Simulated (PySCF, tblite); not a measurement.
# C₄H₁₃AlP₂: geometry, infrared bands and NMR shifts

Aim: predict the infrared bands and NMR shifts of C₄H₁₃AlP₂ (`C=CC[P@@+](C)([AlH3-])P`).

The runs use tblite 0.8.0 and PySCF 2.14.0, with density-fitted response routines of our own; the level of theory stands in each step. All values are computed, except where a source is named. Atoms count from 0, in the outputs and in this text.

## Step 1: Starting geometry

20 atoms, charge 0, multiplicity 1; geometry from: force field or distance geometry start.

Bonds of the start (Å): C0–C1 1.34, C1–C2 1.50, C2–P3 1.85, P3–C4 1.80, P3–Al5 2.27, P3–P6 2.16, C0–H7 1.09, C0–H8 1.09, C1–H9 1.08, C2–H10 1.11, C2–H11 1.12, C4–H12 1.11, C4–H13 1.11, C4–H14 1.12, Al5–H15 1.60, Al5–H16 1.61, Al5–H17 1.60, P6–H18 1.47, P6–H19 1.45.

## Step 2: Optimising the geometry with GFN2-xTB

Job settings and geometry (Å):

```
{"job": {"kind": "relax", "xc": "GFN2-xTB", "basis": "xTB"}, "charge": 0, "multiplicity": 1}
C      2.441200     0.217200     1.447800
C      1.759000    -0.322400     0.429800
C      0.490700    -1.091400     0.653000
P     -0.776600    -0.180600    -0.332300
C     -2.433100    -0.361000     0.360800
Al    -0.119100     1.991300    -0.389900
P     -0.816600    -1.032000    -2.314200
H      3.369200     0.775100     1.287900
H      2.090700     0.141000     2.475000
H      2.094000    -0.261900    -0.594900
H      0.133300    -1.030000     1.706300
H      0.569100    -2.149800     0.305800
H     -2.486800    -1.067800     1.211500
H     -2.786400     0.653900     0.655800
H     -3.109300    -0.701600    -0.459900
H      0.443100     2.363000    -1.838300
H     -1.349000     2.931000     0.034800
H      1.024000     2.223900     0.711700
H     -0.852300    -2.498200    -2.244400
H      0.309700    -0.589100    -3.109400
```

Started as:

```console
$ OMP_NUM_THREADS=1 python probes_run.py task.json out
```

One launch serves the whole session: the jobs run in the order shown.

What it wrote:

```text
step      E/eV     max force
  0    -577.52257    3.808
  1    -577.91647    2.555
  2    -578.40486    1.853
  3    -578.59492    1.222
  4    -578.71107    0.884
  5    -578.77274    0.494
  6    -578.80907    0.422
  7    -578.83739    0.401
  8    -578.85711    0.438
  9    -578.87889    0.287
 10    -578.89662    0.290
 11    -578.91318    0.376
 12    -578.93263    0.546
 13    -578.95452    0.534
 14    -578.97226    0.314
 15    -578.98369    0.224
 16    -578.99232    0.187
 17    -579.00114    0.250
 18    -579.00989    0.214
 19    -579.01649    0.159
 20    -579.02136    0.153
 21    -579.02655    0.197
 22    -579.03223    0.198
 23    -579.03701    0.159
 24    -579.04022    0.110
 25    -579.04240    0.108
 26    -579.04414    0.088
 27    -579.04560    0.095
 28    -579.04678    0.081
 29    -579.04803    0.100
 30    -579.04983    0.128
 31    -579.05242    0.129
 32    -579.05549    0.141
 33    -579.05825    0.112
 34    -579.06047    0.123
 35    -579.06244    0.117
 36    -579.06443    0.108
 37    -579.06636    0.121
 38    -579.06818    0.104
 39    -579.07021    0.118
 40    -579.07308    0.142
 41    -579.07702    0.173
 42    -579.08134    0.166
 43    -579.08491    0.127
 44    -579.08764    0.114
 45    -579.09055    0.131
 46    -579.09441    0.184
 47    -579.09868    0.164
 48    -579.10230    0.133
 49    -579.10495    0.106
 50    -579.10689    0.123
 51    -579.10870    0.169
 52    -579.11076    0.172
 53    -579.11379    0.107
 54    -579.11528    0.091
 55    -579.11809    0.134
 56    -579.12115    0.181
 57    -579.12674    0.237
 58    -579.13520    0.273
 59    -579.13889    0.464
 60    -579.14907    0.260
 61    -579.15594    0.165
 62    -579.16141    0.130
 63    -579.16486    0.155
 64    -579.16861    0.170
 65    -579.17141    0.132
 66    -579.17296    0.150
 67    -579.17494    0.117
 68    -579.17712    0.085
 69    -579.17972    0.087
 70    -579.18130    0.120
 71    -579.18238    0.097
 72    -579.18388    0.080
 73    -579.18541    0.083
 74    -579.18688    0.097
 75    -579.18800    0.115
 76    -579.18907    0.114
 77    -579.19054    0.108
 78    -579.19283    0.106
 79    -579.19542    0.104
 80    -579.19669    0.080
 81    -579.19730    0.077
 82    -579.19792    0.069
 83    -579.19877    0.062
 84    -579.19935    0.061
 85    -579.19986    0.049
 86    -579.20024    0.044
 87    -579.20067    0.046
 88    -579.20122    0.056
 89    -579.20187    0.067
 90    -579.20244    0.055
 91    -579.20292    0.070
 92    -579.20346    0.078
 93    -579.20438    0.094
 94    -579.20590    0.138
 95    -579.20804    0.140
 96    -579.20946    0.241
 97    -579.21233    0.119
 98    -579.21441    0.106
 99    -579.21856    0.171
100    -579.22160    0.152
101    -579.22515    0.147
102    -579.22771    0.125
103    -579.22765    0.240
104    -579.23165    0.157
105    -579.23358    0.111
106    -579.23940    0.137
107    -579.24200    0.153
108    -579.24574    0.224
109    -579.25019    0.199
110    -579.25429    0.218
111    -579.25833    0.169
112    -579.26214    0.123
113    -579.26445    0.153
114    -579.26632    0.120
115    -579.26840    0.184
116    -579.27110    0.155
117    -579.27457    0.113
118    -579.27643    0.127
119    -579.27849    0.117
120    -579.28379    0.149
121    -579.28567    0.142
122    -579.28939    0.172
123    -579.29205    0.092
124    -579.29505    0.094
125    -579.30006    0.174
126    -579.30337    0.151
127    -579.30824    0.164
128    -579.31403    0.173
129    -579.31678    0.125
130    -579.31845    0.181
131    -579.31889    0.167
132    -579.32105    0.111
133    -579.32249    0.103
134    -579.32409    0.097
135    -579.32565    0.098
136    -579.32654    0.080
137    -579.32715    0.080
138    -579.32768    0.072
139    -579.32840    0.067
140    -579.32918    0.061
141    -579.32985    0.069
142    -579.33062    0.054
143    -579.33135    0.052
144    -579.33213    0.068
145    -579.33290    0.078
146    -579.33385    0.091
147    -579.33479    0.080
148    -579.33575    0.058
149    -579.33632    0.052
150    -579.33714    0.066
151    -579.33809    0.072
152    -579.33916    0.077
153    -579.34023    0.088
154    -579.34136    0.098
155    -579.34260    0.103
156    -579.34375    0.089
157    -579.34485    0.066
158    -579.34577    0.064
159    -579.34731    0.073
160    -579.34935    0.084
161    -579.35161    0.089
162    -579.35374    0.097
163    -579.35589    0.136
164    -579.35851    0.166
165    -579.36176    0.160
166    -579.36334    0.192
167    -579.36642    0.113
168    -579.36811    0.092
169    -579.36973    0.100
170    -579.37089    0.079
171    -579.37260    0.103
172    -579.37425    0.094
173    -579.37553    0.097
174    -579.37695    0.104
175    -579.37858    0.107
176    -579.38044    0.080
177    -579.38178    0.074
178    -579.38287    0.110
179    -579.38380    0.125
180    -579.38477    0.095
181    -579.38563    0.066
182    -579.38636    0.060
183    -579.38708    0.055
184    -579.38782    0.056
185    -579.38853    0.091
186    -579.38923    0.046
187    -579.39016    0.047
188    -579.39094    0.074
189    -579.39164    0.040
190    -579.39220    0.046
191    -579.39266    0.047
192    -579.39317    0.050
193    -579.39376    0.048
194    -579.39432    0.043
195    -579.39482    0.054
196    -579.39535    0.067
197    -579.39597    0.071
198    -579.39660    0.069
199    -579.39706    0.059
200    -579.39749    0.049
201    -579.39782    0.040
202    -579.39819    0.036
203    -579.39849    0.034
204    -579.39879    0.040
205    -579.39907    0.045
206    -579.39941    0.042
207    -579.39980    0.040
208    -579.40016    0.044
209    -579.40059    0.054
210    -579.40123    0.071
211    -579.40219    0.067
212    -579.40324    0.081
213    -579.40401    0.049
214    -579.40456    0.071
215    -579.40508    0.053
216    -579.40613    0.048
217    -579.40715    0.061
218    -579.40834    0.070
219    -579.40903    0.061
220    -579.40942    0.066
221    -579.40972    0.042
222    -579.41000    0.038
223    -579.41047    0.061
224    -579.41070    0.044
225    -579.41092    0.038
226    -579.41109    0.020
227    -579.41116    0.019
228    -579.41124    0.020
229    -579.41129    0.017
230    -579.41135    0.014
231    -579.41139    0.016
232    -579.41144    0.018
233    -579.41151    0.020
234    -579.41161    0.021
235    -579.41172    0.024
236    -579.41183    0.028
237    -579.41192    0.022
238    -579.41200    0.025
239    -579.41211    0.028
240    -579.41223    0.033
241    -579.41233    0.031
242    -579.41242    0.023
243    -579.41249    0.020
244    -579.41255    0.023
245    -579.41260    0.023
246    -579.41265    0.017
247    -579.41267    0.009
```

Step by step: (not every step is listed)

```
step  energy from step 0 (eV)  largest force (eV/Å)
   0                   0.0000                3.8081
   1                  -0.3939                2.5551
   2                  -0.8823                1.8527
   3                  -1.0724                1.2220
   4                  -1.1885                0.8836
   5                  -1.2502                0.4944
   6                  -1.2865                0.4218
   7                  -1.3148                0.4013
   8                  -1.3345                0.4375
  31                  -1.5299                0.1291
  54                  -1.5927                0.0912
  77                  -1.6680                0.1084
 100                  -1.6990                0.1520
 123                  -1.7695                0.0923
 146                  -1.8113                0.0907
 169                  -1.8472                0.0997
 192                  -1.8706                0.0499
 215                  -1.8825                0.0528
 238                  -1.8894                0.0248
 242                  -1.8899                0.0230
 243                  -1.8899                0.0202
 244                  -1.8900                0.0231
 245                  -1.8900                0.0232
 246                  -1.8901                0.0170
 247                  -1.8901                0.0091
```

Close pairs (by a distance rule), those that changed most:

```
   bond  before (Å)  after (Å)  change (Å)
 P3–Al5       2.270      2.488      +0.218
 P6–H18       1.468      1.394      -0.074
 P6–H19       1.448      1.397      -0.051
Al5–H17       1.604      1.566      -0.039
  P3–C4       1.805      1.838      +0.034
 C4–H14       1.117      1.090      -0.027
 C4–H13       1.114      1.089      -0.025
Al5–H16       1.605      1.582      -0.023
```

The end geometry stands in the next job.

## Step 3: Infrared spectrum with GFN2-xTB

Job settings and geometry (Å):

```
{"job": {"kind": "ir", "xc": "GFN2-xTB", "basis": "xTB"}, "charge": 0, "multiplicity": 1}
C      2.352471     0.088144     0.676430
C      1.781141    -1.089403     0.844190
C      0.302156    -1.297641     0.953017
P     -0.633538    -0.040714    -0.042141
C     -2.365816    -0.482403     0.387016
Al    -0.126818     2.348315    -0.515767
P     -0.484867    -0.892389    -2.021197
H      3.421749     0.198661     0.620843
H      1.767232     1.000643     0.597813
H      2.385018    -1.984796     0.930227
H     -0.014165    -1.187975     1.996882
H      0.022323    -2.302845     0.620987
H     -2.566969    -1.533623     0.182424
H     -2.541530    -0.269291     1.440693
H     -3.032226     0.139637    -0.209702
H      1.061240     2.151263    -1.531001
H     -1.555715     2.555432    -1.161361
H      0.171360     2.887344     0.923662
H      0.877771    -0.607742    -2.090900
H     -0.825964     0.330064    -2.605148
```

What it wrote:

```text
mode    cm-1     km/mol
  1      49.8      0.20
  2      64.4      1.14
  3      76.3      0.86
  4      98.8      0.78
  5     136.4      8.14
  6     146.8      0.28
  7     167.1      0.51
  8     170.9      0.51
  9     193.5      1.42
 10     227.7      0.19
 11     242.7      1.63
 12     305.3      1.51
 13     393.6      9.05
 14     406.5      2.47
 15     481.8      0.79
 16     498.0      0.69
 17     571.8     12.15
 18     705.7      6.13
 19     718.3     32.05
 20     732.6    812.30
 21     744.3     35.22
 22     751.8    209.08
 23     757.2    114.39
 24     765.7    203.20
 25     822.2     21.98
 26     873.6     41.25
 27     881.4     18.42
 28     902.3      5.13
 29     954.0      5.46
 30     993.2     19.05
 31    1049.8      5.38
 32    1093.3      4.70
 33    1106.2      4.17
 34    1222.1      5.18
 35    1277.0      3.20
 36    1311.0      6.36
 37    1386.2      1.11
 38    1413.2      3.53
 39    1425.1      3.94
 40    1435.7      6.19
 41    1619.8    274.69
 42    1639.0    183.87
 43    1685.3    340.12
 44    1704.7     10.72
 45    2238.2     70.69
 46    2297.1     85.97
 47    2904.4      9.62
 48    2926.2     10.19
 49    2983.9     38.01
 50    2985.8      7.47
 51    2998.4      7.06
 52    3000.3      4.15
 53    3041.7     43.20
 54    3126.1     24.27
```

Which atoms move in the most intense modes:

| cm⁻¹ | km/mol | atoms |
| --- | --- | --- |
| 733 | 812.3 | H16 31 %, H15 30 %, H17 24 % |
| 752 | 209.1 | H17 31 %, H16 23 %, H19 13 % |
| 757 | 114.4 | C4 27 %, P3 23 %, H16 16 % |
| 766 | 203.2 | H15 59 %, H16 20 % |
| 1620 | 274.7 | H16 93 % |
| 1639 | 183.9 | H15 94 % |
| 1685 | 340.1 | H17 95 % |
| 2297 | 86.0 | H18 77 %, H19 20 % |

## Step 4: Shielding tensors: PBE0/pcSseg-1

The job, as its differences from that of step 3:

```diff
@@ -1,2 +1,2 @@
-{"job": {"kind": "ir", "xc": "GFN2-xTB", "basis": "xTB"}, "charge": 0, "multiplicity": 1}
+{"job": {"kind": "nmr", "xc": "PBE0", "basis": "pcSseg-1"}, "charge": 0, "multiplicity": 1}
 C      2.352471     0.088144     0.676430
```

With the program's defaults for keys left out, this is: GIAO PBE0/pcSseg-1 NMR shielding, non-relativistic, gas phase.

What it wrote:

```text
coarse grid: 17280 points
cycle   1  E = -1084.6256067711  dE =  4.208e-01  |g| = 3.805e-01  |ddm| = 3.954e+00
cycle   2  E = -1084.6325269482  dE = -6.920e-03  |g| = 3.637e-01  |ddm| = 7.437e-01
cycle   3  E = -1084.6661164299  dE = -3.359e-02  |g| = 5.424e-02  |ddm| = 3.656e-01
cycle   4  E = -1084.6666753566  dE = -5.589e-04  |g| = 3.199e-02  |ddm| = 7.005e-02
cycle   5  E = -1084.6669232496  dE = -2.479e-04  |g| = 6.167e-03  |ddm| = 2.982e-02
cycle   6  E = -1084.6669344032  dE = -1.115e-05  |g| = 2.084e-03  |ddm| = 1.124e-02
cycle   7  E = -1084.6669356703  dE = -1.267e-06  |g| = 3.504e-04  |ddm| = 3.001e-03
final grid: 150416 points
cycle   8  E = -1084.7089270086  dE = -3.282e-05  |g| = 7.596e-03  |ddm| = 3.496e-02
cycle   9  E = -1084.7089227954  dE =  4.213e-06  |g| = 8.606e-03  |ddm| = 1.424e-02
cycle  10  E = -1084.7089418954  dE = -1.910e-05  |g| = 7.870e-04  |ddm| = 8.085e-03
cycle  11  E = -1084.7089420558  dE = -1.604e-07  |g| = 2.486e-04  |ddm| = 1.100e-03
cycle  12  E = -1084.7089420703  dE = -1.454e-08  |g| = 8.595e-05  |ddm| = 2.667e-04
cycle  13  E = -1084.7089420722  dE = -1.861e-09  |g| = 1.771e-05  |ddm| = 1.009e-04
cycle  14  E = -1084.7089420722  dE = -7.822e-11  |g| = 3.999e-06  |ddm| = 2.316e-05
converged SCF energy = -1084.7089420722

GIAO shielding tensors (ppm)
atom      isotropic    diamagn.    paramagn.     s11        s22        s33       span
  0 C       54.351     257.150    -202.799    -64.777     63.838    163.993    228.770
  1 C       51.583     257.740    -206.157    -65.620     60.784    159.585    225.205
  2 C      153.249     257.720    -104.471    133.894    152.177    173.676     39.782
  3 P      401.553     971.577    -570.024    354.400    370.490    479.770    125.370
  4 C      173.524     254.674     -81.150    164.939    167.235    188.399     23.459
  5 Al     430.479     795.894    -365.415    418.705    424.333    448.399     29.695
  6 P      515.072     969.149    -454.077    461.840    501.906    581.470    119.630
  7 H       25.866      29.171      -3.305     23.323     25.385     28.891      5.567
  8 H       24.890      33.002      -8.112     20.410     25.074     29.186      8.777
  9 H       25.610      30.347      -4.737     22.783     26.604     27.444      4.660
 10 H       28.801      33.089      -4.287     24.167     27.368     34.869     10.703
 11 H       29.374      33.686      -4.311     24.936     28.469     34.719      9.783
 12 H       30.397      31.470      -1.073     25.673     28.281     37.235     11.562
 13 H       30.216      31.471      -1.255     25.313     27.250     38.085     12.772
 14 H       30.253      31.200      -0.947     25.172     27.838     37.750     12.578
 15 H       27.554      30.230      -2.676     24.499     27.258     30.905      6.406
 16 H       27.629      30.234      -2.605     24.173     26.962     31.751      7.578
 17 H       27.390      29.318      -1.928     23.965     25.832     32.374      8.409
 18 H       28.752      31.684      -2.932     23.669     27.775     34.813     11.144
 19 H       28.811      31.449      -2.639     22.784     27.734     35.915     13.131
```

Wall time 49 s (1 thread of Arm Neoverse V1, shared host); peak memory 0.93 GiB.

The references, computed at this level on geometries of the same kind, shield at (ppm): ¹H TMS 31.72, ¹³C TMS 186.9, ³¹P H3PO4 318.4, ²⁷Al AlH4- 490.0. Their shielding less the atom's gives the shift. The references are single molecules in the gas phase. Shifts against hydride references such as AlH4− lie on their own scale. Atoms listed in one row are averaged.

```csv
atoms,environment,σ (ppm),δ (ppm)
C1,alkene CH,51.6,135.3
C0,terminal =CH2 carbon,54.4,132.6
C2,allylic sp3 CH2 bonded to P,153.2,33.7
C4,methyl carbon bonded to P,173.5,13.4
H8,hydrogen on a terminal =CH2 carbon,24.89,6.83
H9,hydrogen on an alkene CH,25.61,6.11
H7,hydrogen on a terminal =CH2 carbon,25.87,5.85
"H15, H16, H17",hydrogen on an aluminium bonded to P,27.52,4.19
"H18, H19",hydrogen on a phosphorus bonded to P,28.78,2.94
H10,hydrogen on an allylic sp3 CH2 bonded to P,28.80,2.92
H11,hydrogen on an allylic sp3 CH2 bonded to P,29.37,2.34
"H12, H13, H14",hydrogen on a methyl carbon bonded to P,30.29,1.43
P3,"phosphorus bonded to 2 C, Al, P",401.6,-83.2
P6,"phosphorus bonded to P, 2 H",515.1,-196.7
Al5,"aluminium bonded to P, 3 H",430.5,59.5
```

Charges from the same density, by scheme (e):

```
atoms  Mulliken    IAO  Hirshfeld  ESP fit
   C0     -0.14  -0.29      -0.09    -0.51
   C1     -0.24  -0.15      -0.04    -0.04
   C2     -0.35  -0.44      -0.10    -0.28
   P3     -0.15   0.55       0.25     0.40
   C4     -0.43  -0.61      -0.15    -0.79
  Al5      0.60   0.26       0.24     0.69
   P6      0.02   0.01       0.05    -0.29
```

Mayer bond orders: C0–C1 1.98, C1–C2 1.03, C2–P3 0.92, P3–C4 0.98, P3–Al5 0.34, P3–P6 1.01.

The fields below are evaluated on a grid from the run's orbitals.

Frontier orbitals at PBE0/pcSseg-1, with the share of their density that lies nearest to each atom:

```
orbital  energy (eV)                                        lies on
   HOMO        -7.24                     P6 27 %; H17 23 %; P3 16 %
   LUMO        -0.57  P3, P6 about 22 % each; C0, C1 about 6 % each
```

ELF in a plane through or near 8 of the atoms.

Ten even steps from '0' (0.00) to '9' (1.00):
```
0000000000000000000000000000
0000000000000000000000000000
0000000000024421000100000000
0000000000489983248982000000
0000000000699961289998100000
0000000000289812099999300000
0000021000016314189999200000
0001899548710221247872000000
0004999858830799840000000000
0002999454402632251168500000
0000012688413627286899930000
0000001522776972783599920000
0000027975838452464563100000
0000038862356630179981000000
0000002300146520059971000000
0000000000013310015530000000
0000000000000000000000000000
0000000000000000000000000000
0000000000000000000000000000
0000000000000000000000000000
```
The map spans 12.0 Å across and 10.8 Å up, centred on the molecule. Atoms in the plane (x, y in Å): C0 (-2.4, 0.3), C1 (-2.1, -0.9), C2 (-0.7, -1.5), P3 (0.6, -0.2), C4 (2.1, -1.1), H7 (-3.4, 0.7), H14 (3.0, -0.5), H16 (2.1, 2.4).

On the surface of density 0.002 e/bohr³ the electrostatic potential runs from -1.08 to 1.29 V.

## Step 5: What came out

| quantity | value |
| --- | --- |
| strongest single infrared mode (GFN2-xTB) | 733 cm⁻¹, 812 km/mol |
| zero-point energy (GFN2-xTB) | 89.6 kcal/mol |
| ¹³C shifts against TMS (PBE0/pcSseg-1) | 135.3, 132.6, 33.7, 13.4 ppm |
| ¹H shifts against TMS (PBE0/pcSseg-1) | 6.83, 6.11, 5.85, 4.19, 2.94, 2.92, 2.34, 1.43 ppm |
| ³¹P shifts against H3PO4 (PBE0/pcSseg-1) | -83.2, -196.7 ppm |
| ²⁷Al shifts against AlH4- (PBE0/pcSseg-1) | 59.5 ppm |
| surface potential, least and greatest | -1.08 V and 1.29 V |

In words: The optimisation took 247 steps and gained 1.890 eV; among the bonded pairs, P3–Al5 changed most, from 2.270 to 2.488 Å. All 54 modes are real, so the xTB geometry is a minimum. The strongest single mode, at 733 cm⁻¹, is spread over several atoms, H16, H15, H17 among them. Unscaled tight-binding wavenumbers are off by several per cent, some by more. Its intensities can rank the bands wrongly. The most deshielded carbon is C1 (alkene CH), at 135.3 ppm: an sp2 carbon of a C=C bond. By nearest atom (PBE0/pcSseg-1), the HOMO sits on P6 27 %; H17 23 % and the LUMO on P3, P6 about 22 % each; C0, C1 about 6 % each.
